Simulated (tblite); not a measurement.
# ZnBSiH3O: GFN2-xTB

What is the vertical ionisation energy of ZnBSiH3O at GFN2-xTB? Input form: a Python script.

Program for the calculation: tblite 0.8.0.

29 further runs of the same task are left out: 29 set aside as unsound or not needed.

**1. The system as given**

ZnBSiH3O: 7 atoms, total charge 0, spin state singlet. Geometry: a GFN2-xTB relaxation, a rough one for these elements and not checked as a minimum.

Bond lengths: O1–B2 1.379 Å, B2–Si3 1.845 Å, B2–Zn4 2.147 Å, O1–H5 0.957 Å, Si3–H6 1.470 Å, Si3–H7 1.484 Å. Angles: O1–B2–Si3 134.8°, O1–B2–Zn4 105.0°, Si3–B2–Zn4 98.4°, B2–O1–H5 117.9°, B2–Si3–H6 127.1°, B2–Si3–H7 119.1°, H6–Si3–H7 104.7°.

**2. Energy and forces at GFN2-xTB**

script.py reads:

```python
"""GFN2-xTB energy and gradient"""
import json
import numpy as np
from tblite.interface import Calculator

symbols = ["O", "B", "Si", "Zn", "H", "H", "H"]
numbers = np.array([8, 5, 14, 30, 1, 1, 1])
positions = np.array([  # bohr
    [-2.946707, 1.538880, -1.000100],
    [-0.538534, 0.560946, -0.813603],
    [1.455713, -0.570641, 1.813929],
    [-0.618111, -2.848063, -3.012223],
    [-3.241485, 2.829033, -2.231729],
    [2.400481, 0.918237, 3.959883],
    [3.488661, -2.428393, 1.283842],
])

xtb = Calculator("GFN2-xTB", numbers, positions, charge=0, uhf=0)
xtb.set("accuracy", 0.1)
xtb.add("spin-polarization", 1.0)
result = xtb.singlepoint()

print(f"Energy: {result.get('energy'):.8f} Eh")
eps = np.atleast_2d(result.get("orbital-energies")) * 27.211386
occ = np.atleast_2d(result.get("orbital-occupations"))
filled = occ.sum(axis=0) if eps.shape[0] == 1 else occ[0]
homo = np.nonzero(filled > 0.5)[0].max()
print(f"HOMO {eps[0, homo]:.4f} eV")
if homo + 1 < eps.shape[1]:
    print(f"LUMO {eps[0, homo + 1]:.4f} eV, gap {eps[0, homo + 1] - eps[0, homo]:.4f} eV")
mu = result.get("dipole") * 2.541746
print(f"|mu|: {np.linalg.norm(mu):.4f} D, components " + " ".join(f"{c:.4f}" for c in mu))
q = result.get("charges")
g = result.get("gradient")
print("atom     charge      dE/dx        dE/dy        dE/dz   (Eh/bohr)")
for i, s in enumerate(symbols):
    print(f"{s:<2}{i + 1:<3} {q[i]:9.4f} {g[i, 0]:12.7f} {g[i, 1]:12.7f} {g[i, 2]:12.7f}")
print(f"gradient norm {np.linalg.norm(g):.6f} Eh/bohr")
out = {k: np.asarray(result.get(k)).tolist() for k in ("energy", "gradient", "charges", "dipole", "orbital-energies", "orbital-occupations")}
out.update(symbols=symbols, positions=(positions * 0.529177210903).tolist())
json.dump(out, open("results.json", "w"))
```

Started as:

```bash
$ python script.py
```

The program printed:

```text
------------------------------------------------------------
  cycle        total energy    energy error   density error
------------------------------------------------------------
      1     -8.757322675477  -8.8238810E+00   2.8064775E-01
      2     -8.620404589620   1.3691809E-01   2.8985061E-01
      3     -9.011622514259  -3.9121792E-01   1.5384810E-01
      4     -9.011473873443   1.4864082E-04   7.4198894E-02
      5     -9.019204296372  -7.7304229E-03   7.9654295E-02
      6     -9.042670242113  -2.3465946E-02   2.1585232E-02
      7     -9.043702878948  -1.0326368E-03   1.0698233E-02
      8     -9.043484100379   2.1877857E-04   7.5626992E-03
      9     -9.043525320652  -4.1220273E-05   5.9396457E-03
     10     -9.043794773670  -2.6945302E-04   1.1840212E-03
     11     -9.043798065017  -3.2913471E-06   4.4687843E-04
     12     -9.043799125270  -1.0602525E-06   1.2357919E-04
     13     -9.043799207472  -8.2201954E-08   3.9103952E-05
     14     -9.043799214041  -6.5691417E-09   1.2519922E-05
     15     -9.043799214084  -4.3407056E-11   4.4747290E-06
     16     -9.043799214264  -1.7990409E-10   2.3290097E-06
     17     -9.043799214292  -2.7887026E-11   3.0353852E-07
------------------------------------------------------------

 total:                                   0.013 sec
Energy: -9.04379921 Eh
HOMO -7.4288 eV
LUMO -5.6279 eV, gap 1.8009 eV
|mu|: 2.6588 D, components -1.2113 0.4344 -2.3267
atom     charge      dE/dx        dE/dy        dE/dz   (Eh/bohr)
O 1     -0.4686   -0.0004059    0.0001211    0.0000981
B 2      0.1433    0.0001068   -0.0000205   -0.0001836
Si3      0.2233    0.0001344    0.0000116   -0.0000045
Zn4      0.1254   -0.0000215    0.0000414   -0.0000330
H 5      0.2768    0.0002344   -0.0001537    0.0000319
H 6     -0.1345   -0.0000117   -0.0000154    0.0000239
H 7     -0.1658   -0.0000366    0.0000156    0.0000671
gradient norm 0.000585 Eh/bohr
```

It took 0.33 s on 1 thread of Intel Xeon at 2.70GHz, shared host.

**3. The doublet cation at the same level**

geom.xyz reads:

```xyz
7

O     -1.559330     0.814340    -0.529230
B     -0.284980     0.296840    -0.430540
Si     0.770330    -0.301970     0.959890
Zn    -0.327090    -1.507130    -1.594000
H     -1.715320     1.497060    -1.180980
H      1.270280     0.485910     2.095480
H      1.846120    -1.285050     0.679380
```

xtb_job.py reads:

```python
import json
import numpy as np
from tblite.interface import Calculator
from tblite.interface import symbols_to_numbers

symbols = list(map(str, np.loadtxt("geom.xyz", skiprows=2, usecols=0, dtype=str, ndmin=1)))
numbers = np.array(symbols_to_numbers(symbols))
positions = np.loadtxt("geom.xyz", skiprows=2, usecols=(1, 2, 3), ndmin=2) / 0.52917721

calculator = Calculator("GFN2-xTB", numbers, positions, charge=1, uhf=1)
calculator.set("accuracy", 0.1)
calculator.add("spin-polarization", 1.0)
res = calculator.singlepoint()

print(f"E(total): {res.get('energy') * 27.211386:.8f} eV")
eps = np.atleast_2d(res.get("orbital-energies")) * 27.211386
occ = np.atleast_2d(res.get("orbital-occupations"))
filled = occ.sum(axis=0) if eps.shape[0] == 1 else occ[0]
homo = np.nonzero(filled > 0.5)[0].max()
print(f"HOMO {eps[0, homo]:.4f} eV")
if homo + 1 < eps.shape[1]:
    print(f"LUMO {eps[0, homo + 1]:.4f} eV, gap {eps[0, homo + 1] - eps[0, homo]:.4f} eV")
mu = res.get("dipole") * 2.541746
print(f"|mu|: {np.linalg.norm(mu):.4f} D, components " + " ".join(f"{c:.4f}" for c in mu))
q = res.get("charges")
g = res.get("gradient")
print("atom     charge      dE/dx        dE/dy        dE/dz   (Eh/bohr)")
for i, s in enumerate(symbols):
    print(f"{s:<2}{i + 1:<3} {q[i]:9.4f} {g[i, 0]:12.7f} {g[i, 1]:12.7f} {g[i, 2]:12.7f}")
print(f"gradient norm {np.linalg.norm(g):.6f} Eh/bohr")
out = {k: np.asarray(res.get(k)).tolist() for k in ("energy", "gradient", "charges", "dipole", "orbital-energies", "orbital-occupations")}
out.update(symbols=symbols, positions=(positions * 0.529177210903).tolist())
json.dump(out, open("results.json", "w"))
```

Started as:

```bash
$ python xtb_job.py
```

The program printed:

```text
------------------------------------------------------------
  cycle        total energy    energy error   density error
------------------------------------------------------------
      1     -7.949954672387  -8.0165130E+00   3.9426414E-01
      2     -7.892780578251   5.7174094E-02   3.4367098E-01
      3     -8.637787389264  -7.4500681E-01   1.6771498E-01
      4     -8.595318322532   4.2469067E-02   1.3003812E-01
      5     -8.633753197531  -3.8434875E-02   7.9504326E-02
      6     -8.647322380274  -1.3569183E-02   3.6950692E-02
      7     -8.652568152051  -5.2457718E-03   2.2609129E-02
      8     -8.653539182612  -9.7103056E-04   9.3590544E-03
      9     -8.653645752456  -1.0656984E-04   4.2337050E-03
     10     -8.653723124722  -7.7372266E-05   1.5666903E-03
     11     -8.653734069339  -1.0944617E-05   4.1186651E-04
     12     -8.653734216186  -1.4684652E-07   1.8285464E-04
     13     -8.653734305827  -8.9641192E-08   9.6815696E-05
     14     -8.653734349374  -4.3546677E-08   1.7506390E-05
     15     -8.653734348898   4.7611515E-10   1.4094975E-05
     16     -8.653734350005  -1.1070238E-09   2.3976850E-06
     17     -8.653734350030  -2.5057290E-11   8.0295219E-07
------------------------------------------------------------

 total:                                   0.013 sec
E(total): -235.48010574 eV
HOMO -14.2818 eV
LUMO -12.3506 eV, gap 1.9313 eV
|mu|: 1.8766 D, components -0.1293 -0.9787 -1.5960
atom     charge      dE/dx        dE/dy        dE/dz   (Eh/bohr)
O 1     -0.3682   -0.0465150    0.0090812    0.0007651
B 2      0.2374    0.0620645   -0.0149449    0.0141781
Si3      0.4631   -0.0349745   -0.0023412   -0.0193362
Zn4      0.2809    0.0005871    0.0051169    0.0085259
H 5      0.3599    0.0078014   -0.0015886    0.0006782
H 6      0.0317    0.0051688    0.0019259   -0.0033956
H 7     -0.0047    0.0058677    0.0027508   -0.0014156
gradient norm 0.091513 Eh/bohr
```

Run time: 0.27 s. Hardware: 1 thread of Intel Xeon at 2.70GHz, shared host.

**4. Results**

At GFN2-xTB:

```
                                             quantity        value
                       singlet ZnBSiH3O: total energy  -9.04380 Eh
                      singlet ZnBSiH3O: dipole moment       2.66 D
                        singlet ZnBSiH3O: HOMO energy     -7.43 eV
                        singlet ZnBSiH3O: LUMO energy     -5.63 eV
                      singlet ZnBSiH3O: HOMO–LUMO gap      1.80 eV
           singlet ZnBSiH3O: largest force on an atom   0.022 eV/Å
                         doublet cation: total energy  -8.65373 Eh
doublet cation: HOMO energy (as the program lists it)    -14.28 eV
doublet cation: LUMO energy (as the program lists it)    -12.35 eV
             doublet cation: largest force on an atom   3.363 eV/Å
   vertical ionisation energy (to the doublet cation)    10.614 eV
```

In words: The vertical ionisation energy comes to 10.61 eV (245 kcal/mol). xTB total energies overstate such differences by several eV unless an empirical shift is taken off; none is applied here. Mulliken charges (singlet ZnBSiH3O) run from -0.47 on O1 to +0.28 on H5. Mulliken charges (doublet cation) run from -0.37 on O1 to +0.46 on Si3.
